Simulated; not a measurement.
# ZrH₃I₂NO: geometry optimisation

The runs use an electronic-structure code; RKS B3LYP-D4/def2-SVP.

**1. The system as given**

8 atoms, charge 0, spin multiplicity 1.

Atoms are counted from 1 here; the program's logs count them from 0.

Bond lengths: N1–Zr2 2.010 Å, N1–H6 1.029 Å, N1–H7 1.027 Å, Zr2–O3 1.902 Å, Zr2–I4 2.747 Å, Zr2–I5 2.747 Å, O3–H8 0.968 Å. Angles: Zr2–N1–H6 124.1°, Zr2–N1–H7 127.2°, H6–N1–H7 108.7°, N1–Zr2–O3 105.7°, N1–Zr2–I4 108.5°, N1–Zr2–I5 108.5°, O3–Zr2–I4 112.3°, O3–Zr2–I5 112.3°, I4–Zr2–I5 109.4°, Zr2–O3–H8 164.9°.

Geometry (Å):

```xyz
8
charge 0, multiplicity 1
N    -0.8802    0.7729    0.9870
Zr    0.2106   -0.0247   -0.5007
O     0.9656   -1.6190    0.2106
I    -1.4525   -0.5209   -2.6301
I     2.1294    1.7954   -1.2451
H    -1.4120    1.6495    0.9064
H    -1.0058    0.3977    1.9344
H     1.4449   -2.4508    0.3375
```

**2. Relaxation**

Contents of input.yaml:

```yaml
crystal:
  periodic: [false, false, false]
  atoms:
    - { symbol: "N", position_ang: [-0.880233, 0.772851, 0.986981] }
    - { symbol: Zr, position_ang: [0.210628, -0.024657, -0.500658] }
    - { symbol: O, position_ang: [0.965624, -1.619036, 0.21056] }
    - { symbol: I, position_ang: [-1.452503, -0.520931, -2.630085] }
    - { symbol: I, position_ang: [2.12943, 1.795386, -1.245088] }
    - { symbol: H, position_ang: [-1.412037, 1.649523, 0.906413] }
    - { symbol: H, position_ang: [-1.005803, 0.397709, 1.934436] }
    - { symbol: H, position_ang: [1.444913, -2.450845, 0.337451] }
basis:
  gaussian: { orbitals: def2-SVP }
hamiltonian:
  xc: { name: B3LYP }
  dispersion: d4
output:
  forces: true
relax:
  f_tol: 0.003
  max_steps: 120
```

Command:

```bash
$ dft run input.yaml --threads 1 --pin off --max-ram 2560MiB --backend cpu --events-out ev --progress --plain --runs-dir out
```

Q: Estimate wall time and peak memory on 1 thread of Intel Xeon Platinum 8259CL at 2.50GHz (Skylake/Cascade Lake), shared host.

About 2.2 min, with a peak of 0.42 GiB.
